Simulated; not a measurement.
# LaAs (element-swapped structure): how the settings move a single-point run

How sensitive is a single-point run of LaAs (element-swapped structure) to its settings? A reference run comes first, then three runs with altered input.

Method: reference: DFT r2SCAN, plane waves, PAW, scalar-relativistic, no spin polarisation.

**1. The starting structure**

It takes space group Fm-3m (No. 225, cubic). The conventional cell has a = 6.222 Å, b = 6.222 Å, c = 6.222 Å, α = 90.00°, β = 90.00°, γ = 90.00°. La (site symmetry m-3m) has 6 As at 3.11 Å as nearest neighbours. As (site symmetry m-3m) has 6 La at 3.11 Å as nearest neighbours.

Coordinates:

```xyz
2
Lattice="0.0000 3.1111 3.1111 3.1111 0.0000 3.1111 3.1111 3.1111 0.0000" Properties=species:S:1:pos:R:3 pbc="T T T"
La    0.0000    0.0000    0.0000
As    3.1111    3.1111    3.1111
```

**2. Baseline**

Input file input.yaml:

```yaml
crystal:
  lattice:
    - [0.0, 3.111106, 3.111106]
    - [3.111106, 0.0, 3.111106]
    - [3.111106, 3.111106, 0.0]
  atoms:
    - { symbol: La, position: [0.0, 0.0, 0.0] }
    - { symbol: As, position: [0.5, 0.5, 0.5] }
  symmetry: { tolerance: 0.0003 }
kpoints:
  mp_grid: { grid: [5, 5, 5], shift: [0, 0, 0] }
magnetization:
  spin_polarized: false
scf:
  occupations: { method: fermi_dirac }
hamiltonian:
  pseudopotentials: { kind: paw }
  xc: r2scan
basis:
  ecutwfc: 500
output:
  forces: true
  stress: true
  eigenvalues: true
  write_density: true
  write_potential: true
  elf: true
  volumetric_format: npy
```

Launch:

```
$ dft run input.yaml --threads 1 --pin off --max-ram 2560MiB --backend cpu --events-out ev --progress --plain --runs-dir out
```

**3. Variant: hubbard.sites [{species: La, l: f, u_eff: 5.0}], hubbard.double_counting fll**

Edit input.yaml of step 2 so:

```diff
@@ -18,2 +18,3 @@
   xc: r2scan
+  hubbard: { sites: [{ species: La, l: f, u_eff: 5.0 }], double_counting: fll }
 basis:
```

**4. Changing settings: hubbard.sites [{species: La, l: f, u_eff: 1.0}], hubbard.double_counting fll**

Edit input.yaml of step 2 so:

```diff
@@ -18,2 +18,3 @@
   xc: r2scan
+  hubbard: { sites: [{ species: La, l: f, u_eff: 1.0 }], double_counting: fll }
 basis:
@@ -24,5 +25 @@
   eigenvalues: true
-  write_density: true
-  write_potential: true
-  elf: true
-  volumetric_format: npy
```

**5. Changed: mp_grid.shift [0.5, 0.5, 0.5]**

Edit input.yaml of step 2 so:

```diff
@@ -10,3 +10,3 @@
 kpoints:
-  mp_grid: { grid: [5, 5, 5], shift: [0, 0, 0] }
+  mp_grid: { grid: [5, 5, 5], shift: [0.5, 0.5, 0.5] }
 magnetization:
@@ -24,5 +24 @@
   eigenvalues: true
-  write_density: true
-  write_potential: true
-  elf: true
-  volumetric_format: npy
```

Q: Predict the outcome of this session. Wanted: for each run, ending; energy change; pressure; gap; force.

As calculated:

```tsv
run	ending	energy change	pressure (GPa)	gap (eV)	force (eV/Å)	cycles	time
reference	converged	0	-0.6	0.21	0.00	6	3.8 s
1: hubbard.sites [{species: La, l: f, u_eff: 5.0}], hubbard.double_counting fll	converged	+137.1 meV/atom (U changed: no physical gain or loss)	-0.1	0.00	0.00	7	5.5 s
2: hubbard.sites [{species: La, l: f, u_eff: 1.0}], hubbard.double_counting fll	converged	+37.4 meV/atom (U changed: no physical gain or loss)	-0.5	0.12	0.00	7	5.5 s
3: mp_grid.shift [0.5, 0.5, 0.5]	converged	-6.9 meV/atom	-0.7	0.83	0.00	6	4.7 s
```

Times don't compare one to one where runs were asked for different outputs or read a saved state (see the inputs); cycles may leave out searches for a lower state.

Residual by cycle in the longest SCF loop of each run; runs are numbered as in the table. The quantity is the density residual dr2, in eV.

```tsv
cycle	reference	run 1	run 2	run 3
1	0.126	0.482	0.503	0.122
2	0.0164	0.144	0.161	0.0147
3	7.4e-4	0.0271	0.0326	6.9e-4
4	6.2e-5	1.7e-4	2.8e-4	4.7e-5
5	5.1e-6	8.5e-6	1.5e-5	2.9e-6
6	7.9e-9	1.4e-7	3.1e-7	6.2e-9
7	-	1.1e-8	2.1e-8	-
```

**Reading.** «mp_grid.shift [0.5, 0.5, 0.5]» moves the energy by -6.9 meV/atom. A changed U is a change of model: its shifts are not errors of convergence. The gap of the reference lacks spin-orbit coupling, though the cell holds La.

The reference has limits of its own: the structure is made up and not relaxed.

Time and hardware: 4 timed runs behind this (inputs of 2 atoms) took 3.8 to 5.5 s of wall time each, on one thread of Intel Xeon Platinum 8259CL (Skylake/Cascade Lake). The hosts were shared with other jobs. The program was a development build.
